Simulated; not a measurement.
**Sn4Ge: what a guessed cell relaxes into**

The task: take a trial cell of Sn4Ge to zero force and stress.

Program: an electronic-structure code. Level of theory: DFT PBE, scalar-relativistic, plane waves, PAW. These are calculated values, not measurements.

## Step 1: The system as given

The structure is trigonal, space group R-3m (No. 166). Conventional cell: a = 3.339 Å, b = 3.339 Å, c = 40.890 Å, α = 90.00°, β = 90.00°, γ = 120.00°. Around Sn (site symmetry 3m) lie 12 Sn at 3.34 Å. Sn (site symmetry 3m) has 3 Ge at 3.34 Å and 9 Sn at 3.34 Å as nearest neighbours. Around Ge (site symmetry -3m) lie 6 Sn at 3.34 Å and 6 Ge at 3.34 Å.

Coordinates:

```
Sn Ge
1.0
     1.66931    0.96378   13.62989
    -1.66931    0.96378   13.62989
     0.00000   -1.92756   13.62989
Sn Ge
4 1
Direct
  0.30000 0.30000 0.30000
  0.90000 0.90000 0.90000
  0.10000 0.10000 0.10000
  0.70000 0.70000 0.70000
  0.50000 0.50000 0.50000
```

The start is an ordering of an alloy on its end members' structure types: elements ordered on the sites of the Rh type, Ge/Sn on Rh (R-3m, No. 166).

## Step 2: The guess as it stands, on a coarse mesh

Contents of input.yaml:

```yaml
crystal:
  lattice:
    - [1.66931358, 0.96377864, 13.62988829]
    - [-1.66931358, 0.96377864, 13.62988829]
    - [0.0, -1.92755729, 13.62988829]
  atoms:
    - { symbol: Sn, position: [0.3, 0.3, 0.3] }
    - { symbol: Sn, position: [0.9, 0.9, 0.9] }
    - { symbol: Sn, position: [0.1, 0.1, 0.1] }
    - { symbol: Sn, position: [0.7, 0.7, 0.7] }
    - { symbol: Ge, position: [0.5, 0.5, 0.5] }
basis:
  ecutwfc: 420
kpoints:
  mp_grid: { grid: [6, 6, 6] }
hamiltonian:
  xc: pbe
scf:
  occupations: { method: gaussian, width: 0.1 }
  lower_state_search: "off"
output:
  forces: true
  stress: true
  eigenvalues: true
```

On the command line:

```
dft run input.yaml --threads 1 --pin off --max-ram 2560MiB --backend cpu --events-out ev --progress --plain --runs-dir out
```

Log, shortened:

```text
[...]
SCF converged after 7 iterations
Free energy (F): -28390.803404 eV
[...]
E sigma→0 (E₀):  -28390.791873 eV
Entropy (-TS):   -0.023062 eV (-4.612 meV/atom)
Fermi energy:    10.531205 eV
[...]
--- Forces (eV/Å), atoms counted from 1 ---
  atom   1  Sn     0.00000000     0.00000000    -0.00836615
  atom   2  Sn    -0.00000000     0.00000000    -0.55457988
  atom   3  Sn     0.00000000    -0.00000000     0.55457988
  atom   4  Sn    -0.00000000    -0.00000000     0.00836615
  atom   5  Ge     0.00000000     0.00000000     0.00000000
[...]
--- Stress (GPa, compression-positive) ---
        1.706598      -0.000000       0.000000
       -0.000000       1.706598       0.000000
        0.000000       0.000000      -0.523560
  P = ⅓ Tr σ = 0.9632 GPa (9.632 kbar)
--- Band table (eV; the first three rows and the last of 32) ---
[...]
```

Run time: 3.1 s. Hardware: 1 thread of AMD EPYC 9R45 (Zen 5), shared host; peak memory 0.5 GiB.

Read-out: pressure 1.0 GPa, largest force 0.55 eV/Å, gap on this mesh none (metal). A cheap, loose relaxation comes first.

## Step 3: Coarse relaxation

Changes to input.yaml since step 2:

```diff
@@ -24 +24,6 @@
   eigenvalues: true
+relax:
+  adjacent_minimum: "off"
+  f_tol: 0.04
+  max_steps: 70
+  cell: { stress_tol: 0.4 }
```

On the command line:

```
dft run input.yaml --threads 1 --pin off --max-ram 2560MiB --backend cpu --events-out ev --progress --plain --runs-dir out
```

Log:

```text
Warning: RAYON_NUM_THREADS=1 ignored (pool sized by the plan → 1); use --threads N
basis.fft_grid_basis auto: the FFT boxes are laid along the combinations [[1, 0, -1], [0, 1, -1], [0, 0, 1]] of the cell's own vectors, 3.339, 3.339 and 13.766 Å long. The dense box has 24×24×96 points. Along the cell's own vectors, as sized, it would have 96×96×96, 16.00 times as many. Of the 12 symmetry operations that the crystal satisfies within crystal.symmetry.tolerance (time reversal apart; of a slab, those that keep its plane) the dense box along the cell's own vectors carries 12, and the one as laid loses 8 of those. basis.fft_grid_basis: typed keeps the cell's own vectors: state it where this run's energies or levels are differenced outside the engine with another run's, or held beside a run that keeps those vectors.
Engine: dft, x86_64-unknown-linux-gnu
Pseudopotentials: kind: paw
Pseudopotential: Sn, paw, valence charge 14, recommended cutoff 420 eV (normal), Sn.paw
Pseudopotential: Ge, paw, valence charge 14, recommended cutoff 420 eV (normal), Ge.paw
Functional definition: PBE
  parameter kappa = 0.804
  parameter beta = 0.06672455060314922
  exchange = pbe_x(kappa = kappa, mu = beta*pi^2/3)
  correlation = pbe_c(beta = beta)
Crystal: 5 atoms, lattice volume = 131.571 Å³
Basis set: ecut = 420 eV, 2607 PW (Γ), FFT grids on a1−a3, a2−a3, a3, exchange–correlation on 48×48×192 points (8 copies of the dense FFT grid, shifted against one another)
Bands: 42, of which v1, the nominal top of the filled ones, is band 35 counted from 1 (34 counted from 0)
Symmetry: 12 space group operations
Space group: R-3m (ITA 166), of the structure as read, at distance tolerance 5.1e-5 Å
k-points: 32 of 216
Non-local potential: Sn, projectors of the file, l = 0: 2, l = 1: 2, l = 2: 2, l = 3: 2
Non-local potential: Ge, projectors of the file, l = 0: 2, l = 1: 2, l = 2: 3, l = 3: 1
PAW form: soft (Blöchl's): semilocal exchange-correlation on the pseudo side does not see the compensation charge
PAW one-centre angular grid: Sn, 590 points (default); XC on 64 Gauss nodes
PAW one-centre angular grid: Ge, 590 points (default); XC on 64 Gauss nodes
Initial density: superposition of atomic densities (neutral atoms: chi_scale 0, normalization atom), corrected by the library's trained network
Initial wavefunctions: pseudopotential atomic-orbital guess
Functional: x = pbe(κ = 0.804, μ = 0.2195149727645171), c = pbe(β = 0.06672455060314922)
SCF iter   1: F=—  HF=-28390.808786 eV  |F-HF|=—  |Δ(HF+E_count)|=         —  Δρ=1.58e-3  dr2=3.92e-2  ethr=1.77e-3  ⟨swp⟩=8.0  Hψ=5528  notcnv=0
preconditioner: auto → Kerker (q_TF=auto, 2.456 Å⁻¹)  [metal: Δε(μ)=0.037 eV  Ē_g=19.617 eV  σ=0.100 eV  W_gap=0.20  n_scr=40 (ndim 8)  ℏωp=27.1 eV  f_vac=0.000  D(μ)=4.36/eV (n_scr^D=40)]
SCF iter   2: F=—  HF=-28390.804160 eV  |F-HF|=—  |Δ(HF+E_count)|=   4.63e-3  Δρ=1.15e-3  dr2=1.12e-2  ethr=5.61e-5  ⟨swp⟩=2.0  Hψ=2648  notcnv=0
SCF iter   3: F=—  HF=-28390.803545 eV  |F-HF|=—  |Δ(HF+E_count)|=   6.15e-4  Δρ=4.28e-4  dr2=9.36e-4  ethr=1.60e-5  ⟨swp⟩=1.2  Hψ=1283  notcnv=0
SCF iter   4: F=—  HF=-28390.803413 eV  |F-HF|=—  |Δ(HF+E_count)|=   1.32e-4  Δρ=2.47e-4  dr2=1.23e-4  ethr=1.34e-6  ⟨swp⟩=2.0  Hψ=2184  notcnv=0
SCF iter   5: F=—  HF=-28390.803398 eV  |F-HF|=—  |Δ(HF+E_count)|=   1.51e-5  Δρ=1.05e-4  dr2=4.00e-5  ethr=1.76e-7  ⟨swp⟩=2.0  Hψ=2220  notcnv=0
SCF iter   6: F=—  HF=-28390.803406 eV  |F-HF|=—  |Δ(HF+E_count)|=   8.54e-6  Δρ=5.28e-5  dr2=3.04e-6  ethr=5.72e-8  ⟨swp⟩=2.0  Hψ=2043  notcnv=0
SCF iter   7: F=-28390.803404 eV  HF=-28390.803404 eV  |F-HF|=4.16e-8  |Δ(HF+E_count)|=   2.10e-6  Δρ=6.35e-6  dr2=9.77e-8  ethr=1.43e-10  ⟨swp⟩=7.9  Hψ=6977  notcnv=0
SCF 1 converged in 7 iterations: F = -28390.803404 eV  dr2 = 9.77e-8
relax step   1: F+E_penalty+E_count = -28390.80340419 eV  Δ(F+E_penalty+E_count) = +0.000e0 eV  max|allowed force component| = 5.546e-1 eV/Å  Δτ_max = 0.0000 Å  P = +0.963 GPa  Ω = 131.571 Å³  (7 SCF iters, dr2 threshold 1.00e-7 eV, accepted)
Crystal: 5 atoms, lattice volume = 134.460 Å³
Basis set: ecut = 420 eV, 2637 PW (Γ), FFT grids on a1−a3, a2−a3, a3, exchange–correlation on 48×48×192 points (8 copies of the dense FFT grid, shifted against one another)
Initial density: handed on by an earlier stage of this run
Initial wavefunctions: those handed on with the density
iter 1 solved again at ethr=1.09e-3 eV; its pass at ethr=3.10e-3 eV (dr2=7.64e-1 eV) is discarded
SCF iter   1: F=—  HF=-28391.022550 eV  |F-HF|=—  |Δ(HF+E_count)|=         —  Δρ=5.12e-3  dr2=7.66e-1  ethr=1.09e-3  ⟨swp⟩=1.0  Hψ=8530  notcnv=0
preconditioner: auto → Kerker (q_TF=auto, 2.447 Å⁻¹)  [metal: Δε(μ)=0.050 eV  Ē_g=19.556 eV  σ=0.100 eV  W_gap=0.27  n_scr=40 (ndim 8)  ℏωp=26.8 eV  f_vac=0.000  D(μ)=3.71/eV (n_scr^D=26)]
SCF iter   2: F=—  HF=-28391.000029 eV  |F-HF|=—  |Δ(HF+E_count)|=   2.25e-2  Δρ=2.97e-3  dr2=2.47e-1  ethr=1.09e-3  ⟨swp⟩=1.0  Hψ=1344  notcnv=0
SCF iter   3: F=—  HF=-28390.989832 eV  |F-HF|=—  |Δ(HF+E_count)|=   1.02e-2  Δρ=7.97e-4  dr2=6.90e-4  ethr=3.53e-4  ⟨swp⟩=1.4  Hψ=1367  notcnv=0
SCF iter   4: F=—  HF=-28390.989618 eV  |F-HF|=—  |Δ(HF+E_count)|=   2.14e-4  Δρ=3.68e-4  dr2=2.46e-4  ethr=9.86e-7  ⟨swp⟩=2.0  Hψ=2605  notcnv=0  defer=1
SCF iter   5: F=—  HF=-28390.989594 eV  |F-HF|=—  |Δ(HF+E_count)|=   2.38e-5  Δρ=1.48e-4  dr2=7.76e-5  ethr=3.51e-7  ⟨swp⟩=2.0  Hψ=2130  notcnv=0  defer=1
SCF iter   6: F=—  HF=-28390.989588 eV  |F-HF|=—  |Δ(HF+E_count)|=   5.83e-6  Δρ=4.56e-5  dr2=2.37e-5  ethr=1.11e-7  ⟨swp⟩=1.7  Hψ=1806  notcnv=0  defer=1
SCF iter   7: F=—  HF=-28390.989587 eV  |F-HF|=—  |Δ(HF+E_count)|=   1.07e-6  Δρ=1.56e-5  dr2=1.58e-6  ethr=3.39e-8  ⟨swp⟩=1.3  Hψ=1362  notcnv=0  defer=1
SCF iter   8: F=-28390.989587 eV  HF=-28390.989587 eV  |F-HF|=3.15e-9  |Δ(HF+E_count)|=   3.12e-8  Δρ=3.73e-6  dr2=2.49e-8  ethr=7.14e-10  ⟨swp⟩=7.4  Hψ=5125  notcnv=0
SCF 2 converged in 8 iterations: F = -28390.989587 eV  dr2 = 2.49e-8
relax step   2: F+E_penalty+E_count = -28390.98958730 eV  Δ(F+E_penalty+E_count) = -1.862e-1 eV  max|allowed force component| = 2.744e-1 eV/Å  Δτ_max = 0.1970 Å  P = -0.595 GPa  Ω = 134.460 Å³  energy of the carried Pulay correction = -5.767e-4 eV  (8 SCF iters, dr2 threshold 5.00e-7 eV, accepted)
Crystal: 5 atoms, lattice volume = 130.031 Å³
Basis set: ecut = 420 eV, 2557 PW (Γ), FFT grids on a1−a3, a2−a3, a3, exchange–correlation on 48×48×192 points (8 copies of the dense FFT grid, shifted against one another)
iter 1 solved again at ethr=2.65e-4 eV; its pass at ethr=3.10e-3 eV (dr2=1.86e-1 eV) is discarded
SCF iter   1: F=—  HF=-28391.028328 eV  |F-HF|=—  |Δ(HF+E_count)|=         —  Δρ=4.23e-3  dr2=1.91e-1  ethr=2.65e-4  ⟨swp⟩=1.1  Hψ=7824  notcnv=0
preconditioner: auto → Kerker (q_TF=auto, 2.461 Å⁻¹)  [metal: Δε(μ)=0.044 eV  Ē_g=19.650 eV  σ=0.100 eV  W_gap=0.24  n_scr=40 (ndim 8)  ℏωp=27.2 eV  f_vac=0.000  D(μ)=3.14/eV (n_scr^D=8)]
SCF iter   2: F=—  HF=-28391.021060 eV  |F-HF|=—  |Δ(HF+E_count)|=   7.27e-3  Δρ=2.63e-3  dr2=8.31e-2  ethr=2.65e-4  ⟨swp⟩=1.0  Hψ=1344  notcnv=0
SCF iter   3: F=—  HF=-28391.015567 eV  |F-HF|=—  |Δ(HF+E_count)|=   5.49e-3  Δρ=5.48e-4  dr2=8.06e-4  ethr=1.19e-4  ⟨swp⟩=1.4  Hψ=1370  notcnv=0
SCF iter   4: F=—  HF=-28391.015468 eV  |F-HF|=—  |Δ(HF+E_count)|=   9.92e-5  Δρ=2.58e-4  dr2=1.42e-4  ethr=1.15e-6  ⟨swp⟩=2.0  Hψ=2476  notcnv=0
SCF iter   5: F=—  HF=-28391.015448 eV  |F-HF|=—  |Δ(HF+E_count)|=   1.98e-5  Δρ=8.78e-5  dr2=4.18e-5  ethr=2.03e-7  ⟨swp⟩=2.0  Hψ=2402  notcnv=0
SCF iter   6: F=—  HF=-28391.015442 eV  |F-HF|=—  |Δ(HF+E_count)|=   6.25e-6  Δρ=3.46e-5  dr2=4.01e-6  ethr=5.97e-8  ⟨swp⟩=2.0  Hψ=2053  notcnv=0
SCF iter   7: F=-28391.015442 eV  HF=-28391.015442 eV  |F-HF|=1.13e-7  |Δ(HF+E_count)|=   1.09e-7  Δρ=9.26e-6  dr2=2.43e-7  ethr=7.14e-10  ⟨swp⟩=8.3  Hψ=5861  notcnv=0
the search or the solves at the SCF's close seem to have found levels that the self-consistency loop had missed (the run counts 2). By its estimate they hold under 1e-12 electrons; where the run keeps them, the occupations were computed again with them
SCF 3 converged in 7 iterations: F = -28391.015442 eV  dr2 = 2.43e-7
relax step   3: F+E_penalty+E_count = -28391.01544168 eV  Δ(F+E_penalty+E_count) = -2.585e-2 eV  max|allowed force component| = 2.927e-1 eV/Å  Δτ_max = 0.1950 Å  P = +1.587 GPa  Ω = 130.031 Å³  energy of the carried Pulay correction = +3.125e-4 eV  (7 SCF iters, dr2 threshold 5.00e-7 eV, accepted)
[... 11 lines left out ...]
relax step   4: F+E_penalty+E_count = -28391.04960614 eV  Δ(F+E_penalty+E_count) = -3.416e-2 eV  max|allowed force component| = 4.455e-2 eV/Å  Δτ_max = 0.0690 Å  P = -0.007 GPa  Ω = 133.295 Å³  energy of the carried Pulay correction = -3.458e-4 eV  (6 SCF iters, dr2 threshold 5.00e-7 eV, accepted)
[... 11 lines left out ...]
relax step   5: F+E_penalty+E_count = -28391.05624817 eV  Δ(F+E_penalty+E_count) = -6.642e-3 eV  max|allowed force component| = 5.738e-2 eV/Å  Δτ_max = 0.0145 Å  P = -0.057 GPa  Ω = 133.486 Å³  energy of the carried Pulay correction = -3.838e-4 eV  (6 SCF iters, dr2 threshold 5.00e-7 eV, accepted)
[... 11 lines left out ...]
relax step   6: F+E_penalty+E_count = -28391.08449540 eV  Δ(F+E_penalty+E_count) = -2.825e-2 eV  max|allowed force component| = 1.470e-1 eV/Å  Δτ_max = 0.0549 Å  P = +0.013 GPa  Ω = 133.667 Å³  energy of the carried Pulay correction = -4.198e-4 eV  (7 SCF iters, dr2 threshold 5.00e-7 eV, accepted)
[... 11 lines left out ...]
relax step   7: F+E_penalty+E_count = -28391.02673221 eV  Δ(F+E_penalty+E_count) = +5.776e-2 eV  max|allowed force component| = 5.522e-1 eV/Å  Δτ_max = 0.0939 Å  P = +0.758 GPa  Ω = 133.026 Å³  energy of the carried Pulay correction = -2.921e-4 eV  (6 SCF iters, dr2 threshold 5.00e-7 eV, rejected (line search))
[... 14 lines left out ...]
relax step   8: F+E_penalty+E_count = -28391.10011020 eV  Δ(F+E_penalty+E_count) = -1.561e-2 eV  max|allowed force component| = 5.755e-2 eV/Å  Δτ_max = 0.0534 Å  P = -0.071 GPa  Ω = 133.503 Å³  energy of the carried Pulay correction = -3.871e-4 eV  (9 SCF iters, accepted)
[... 11 lines left out ...]
relax step   9: F+E_penalty+E_count = -28391.10134244 eV  Δ(F+E_penalty+E_count) = -1.232e-3 eV  max|allowed force component| = 1.925e-2 eV/Å  Δτ_max = 0.0277 Å  P = +0.164 GPa  Ω = 132.622 Å³  energy of the carried Pulay correction = -2.113e-4 eV  (6 SCF iters, dr2 threshold 2.07e-7 eV, accepted)
Basis set: ecut = 420 eV, 2573 PW (Γ), FFT grids on a1−a3, a2−a3, a3, exchange–correlation on 48×48×180 points (8 copies of the dense FFT grid, shifted against one another)
Initial wavefunctions: pseudopotential atomic-orbital guess (no wavefunctions were taken with the density)
iter 1 solved again at ethr=5.63e-7 eV; its pass at ethr=3.10e-3 eV (dr2=3.94e-4 eV) is discarded
SCF iter   1: F=—  HF=-28391.096693 eV  |F-HF|=—  |Δ(HF+E_count)|=         —  Δρ=7.70e-4  dr2=2.37e-5  ethr=5.63e-7  ⟨swp⟩=3.0  Hψ=8466  notcnv=0
preconditioner: auto → Kerker (q_TF=auto, 2.453 Å⁻¹)  [metal: Δε(μ)=0.011 eV  Ē_g=19.546 eV  σ=0.100 eV  W_gap=0.06  n_scr=38 (ndim 8)  ℏωp=27.0 eV  f_vac=0.000  D(μ)=2.23/eV (n_scr^D=6)]
SCF iter   2: F=—  HF=-28391.100681 eV  |F-HF|=—  |Δ(HF+E_count)|=   3.99e-3  Δρ=3.91e-4  dr2=4.71e-6  ethr=3.39e-8  ⟨swp⟩=2.0  Hψ=1644  notcnv=0
SCF iter   3: F=—  HF=-28391.102017 eV  |F-HF|=—  |Δ(HF+E_count)|=   1.34e-3  Δρ=3.27e-5  dr2=1.38e-7  ethr=6.73e-9  ⟨swp⟩=2.0  Hψ=1647  notcnv=0
SCF iter   4: F=—  HF=-28391.102026 eV  |F-HF|=—  |Δ(HF+E_count)|=   9.12e-6  Δρ=3.84e-6  dr2=2.09e-8  ethr=1.98e-10  ⟨swp⟩=2.2  Hψ=2432  notcnv=0
SCF iter   5: F=—  HF=-28391.102026 eV  |F-HF|=—  |Δ(HF+E_count)|=   6.12e-9  Δρ=1.22e-6  dr2=1.09e-8  ethr=4.57e-12  ⟨swp⟩=6.5  Hψ=5567  notcnv=0
SCF iter   6: F=-28391.102026 eV  HF=-28391.102026 eV  |F-HF|=6.11e-10  |Δ(HF+E_count)|=  1.24e-10  Δρ=3.64e-7  dr2=9.24e-10  ethr=4.57e-12  ⟨swp⟩=3.1  Hψ=4231  notcnv=0
SCF 10 converged in 6 iterations: F = -28391.102026 eV  dr2 = 9.24e-10
relax step  10: F+E_penalty+E_count = -28391.10202578 eV  Δ(F+E_penalty+E_count) = -6.833e-4 eV  max|allowed force component| = 1.890e-2 eV/Å  Δτ_max = 0.0000 Å  P = +0.162 GPa  Ω = 132.622 Å³  stress off target by 1.84e-1 GPa  SCF on the basis re-selected at this cell (its energy is not comparable with the rows above)  (6 SCF iters)
basis re-selected at this cell: Δ(F+E_penalty+E_count) = -6.833e-4 eV, ΔP = -0.002 GPa vs the last step (what re-selecting the basis moved, of the pressure what is left beyond the Pulay correction that the steps carried, after the strain that the cell walked since its last selection, with what the two solves' SCF thresholds leave and, on support functions, any second-order correction that the steps lacked; it is no measure of the basis error at this ecutwfc). The dense FFT grid was sized anew with the basis: this SCF ran on 24×24×90 points, the steps before it on 24×24×96, so part of this shift can come from that change (see relax.cell in the input reference). This SCF's stress stands 1.84e-1 GPa from its target on what of the cell is left free (relax.cell.stress_tol is 4.00e-1 GPa) and its largest allowed force component is 1.89e-2 eV/Å (relax.f_tol is 4.00e-2 eV/Å): within both
SCF converged after 6 iterations
Free energy (F): -28391.102026 eV
Harris-Foulkes:  -28391.102026 eV  (|F-HF|=6.11e-10)
Internal energy: -28391.090863 eV  (E = F + TS)
E sigma→0 (E₀):  -28391.096444 eV
Entropy (-TS):   -0.011163 eV (-2.233 meV/atom)
Fermi energy:    10.348991 eV
--- Per-component energies (eV) ---
  E_band       = -475.109710
  E_kinetic    = 852.321684
  E_local      = -5765.768728  (includes V_loc(G=0)·N_el)
  E_nonlocal   = 283.637054
  E_hartree    = 3159.489959
  E_xc         = -1606.560920
  E_vxc        = -448.826366  (∫ρ·V_xc dr)
  E_paw        = -18554.203342  (= ΣΔE_a)
  E_vpaw       = -1715.453664  (= ΣTr[D̂ρ^β])
  E_aug_tail   = 0.000310  (compensation charges beyond the density's cutoff)
  E_ewald      = -6760.006879
  E_smearing   = -0.011163  (= −TS)
  E_closure    = 0.000000  (closes the sum)
  Σ components = -28391.102026   (vs F -28391.102026, Δ=0.00e0)
--- Forces (eV/Å), atoms counted from 1 ---
  atom   1  Sn     0.00000000     0.00000000    -0.01890274
  atom   2  Sn     0.00000000     0.00000000    -0.00765058
  atom   3  Sn    -0.00000000    -0.00000000     0.00765058
  atom   4  Sn    -0.00000000    -0.00000000     0.01890274
  atom   5  Ge     0.00000000     0.00000000     0.00000000
  max |Σ_I F_I| component: 3.47e-18 eV/Å
--- Stress (GPa, compression-positive) ---
        0.183564      -0.000000       0.000000
       -0.000000       0.183564       0.000000
        0.000000       0.000000       0.119084
  P = ⅓ Tr σ = 0.1621 GPa (1.621 kbar)
--- Band table (eV; the first three rows and the last of 32) ---
  k-point 0: bands = ["-14.4185", "-14.4185", "-14.4109", "-14.4052", "-14.4052", "-11.1904", "-11.1904", "-11.1860", "-11.1860", "-11.1822", "-11.1799", "-11.1645", "-11.1645", "-11.1554", "-11.1423", "-11.1423", "-11.1277", "-11.1188", "-11.1188", "-11.1024", "-11.1024", "-11.0789", "-11.0789", "-11.0149", "-11.0149", "-1.0341", "-0.0429", "0.3988", "3.0330", "3.2397", "8.3056", "8.3732", "13.8053", "13.8053", "14.6501", "14.9836", "15.2058", "15.2058", "16.0065", "16.0065", "16.0836", "16.0836"]
  k-point 1: bands = ["-14.4196", "-14.4141", "-14.4084", "-14.4072", "-14.4053", "-11.2007", "-11.1957", "-11.1838", "-11.1765", "-11.1681", "-11.1610", "-11.1609", "-11.1502", "-11.1487", "-11.1478", "-11.1348", "-11.1315", "-11.1133", "-11.1110", "-11.0974", "-11.0934", "-11.0803", "-11.0692", "-11.0269", "-11.0117", "-0.5850", "0.4003", "0.8905", "3.3311", "3.7969", "8.3507", "8.9999", "11.0296", "11.9856", "12.7016", "12.7999", "13.8226", "13.9623", "14.3013", "14.9503", "15.5814", "15.7045"]
  k-point 2: bands = ["-14.4227", "-14.4125", "-14.4096", "-14.4009", "-14.4009", "-11.2283", "-11.2141", "-11.1938", "-11.1755", "-11.1735", "-11.1708", "-11.1579", "-11.1410", "-11.1392", "-11.1201", "-11.1106", "-11.1094", "-11.1071", "-11.0995", "-11.0909", "-11.0572", "-11.0451", "-11.0382", "-11.0262", "-11.0058", "0.7243", "1.7043", "2.3408", "4.1417", "5.1405", "7.3558", "7.8982", "8.0737", "10.3556", "10.5993", "10.8540", "11.0142", "11.6274", "12.5141", "14.0565", "14.3862", "14.5440"]
  k-point 31: bands = ["-14.4185", "-14.4185", "-14.4109", "-14.4052", "-14.4052", "-11.1915", "-11.1915", "-11.1851", "-11.1851", "-11.1825", "-11.1796", "-11.1645", "-11.1645", "-11.1554", "-11.1418", "-11.1418", "-11.1277", "-11.1182", "-11.1182", "-11.1033", "-11.1033", "-11.0790", "-11.0790", "-11.0148", "-11.0148", "-0.9693", "-0.3933", "1.2557", "1.5989", "4.7624", "6.2403", "11.2333", "11.6541", "13.8042", "13.8042", "15.3229", "15.3229", "15.5691", "15.5691", "16.7252", "16.7252", "16.8841"]
--- Relaxed structure (9 steps of the walk, 8 accepted, 1 SCFs on fresh bases) ---
  F+E_penalty+E_count = -28391.10202578 eV   max|allowed force component| = 1.890e-2 eV/Å   (the final SCF, on the basis selected at the relaxed cell)
  cell:  # Å, volume = 132.6217 Å³
    - [1.747483423568589, 1.0089100234686927, 12.537118388497257]
    - [-1.747483423568589, 1.0089100234686927, 12.537118388497257]
    - [-3.4301564109558285e-32, -2.0178200515365092, 12.537118388127146]
  atoms:
    - { symbol: Sn, position: [0.29988306769653067, 0.29988306769653067, 0.2998830676965307] }
    - { symbol: Sn, position: [0.8941165185245237, 0.8941165185245237, 0.8941165185245236] }
    - { symbol: Sn, position: [0.10588348147547648, 0.10588348147547648, 0.1058834814754765] }
    - { symbol: Sn, position: [0.7001169323034693, 0.7001169323034693, 0.7001169323034693] }
    - { symbol: Ge, position: [0.5, 0.5, 0.4999999999999999] }
```

Run time: 35 s. Hardware: 1 thread of AMD EPYC 9R45 (Zen 5), shared host; peak memory 0.53 GiB.

Step by step:

| step | energy from step 1 (eV/cell) | largest force component (eV/Å) | pressure (GPa) | volume (Å³) |
| --- | --- | --- | --- | --- |
| 1 | 0.0000 | 0.5546 | 0.96 | 131.57 |
| 2 | -0.1862 | 0.2744 | -0.59 | 134.46 |
| 3 | -0.2120 | 0.2927 | 1.59 | 130.03 |
| 4 | -0.2462 | 0.0446 | -0.01 | 133.30 |
| 5 | -0.2528 | 0.0574 | -0.06 | 133.49 |
| 6 | -0.2811 | 0.1470 | 0.01 | 133.67 |
| 7 | -0.2233 | 0.5522 | 0.76 | 133.03 |
| 8 | -0.2967 | 0.0575 | -0.07 | 133.50 |
| 9 | -0.2979 | 0.0193 | 0.16 | 132.62 |
| 10 | -0.2986 | 0.0189 | 0.16 | 132.62 |

Step 1 is the start. Step 10 repeats the geometry before it on a plane-wave basis chosen anew for that cell, so its energy need not be comparable with the rows above. Step 7 was tried and not accepted.

Lengths and angles in the start's conventional setting:

|  | before | after | change |
| --- | --- | --- | --- |
| a (Å) | 3.339 | 3.495 | +4.7 % |
| b (Å) | 3.339 | 3.495 | +4.7 % |
| c (Å) | 40.890 | 37.611 | -8.0 % |
| volume (Å³/atom) | 26.31 | 26.52 | +0.8 % |
| shortest distance (Å) | 3.339 | 3.049 | -8.7 % |
| space group (0.01 Å) | R-3m | R-3m | same |

Forces and stress were held to the start's 12 operations: a distortion of lower symmetry was not tested.

[end of part 1 of 2]
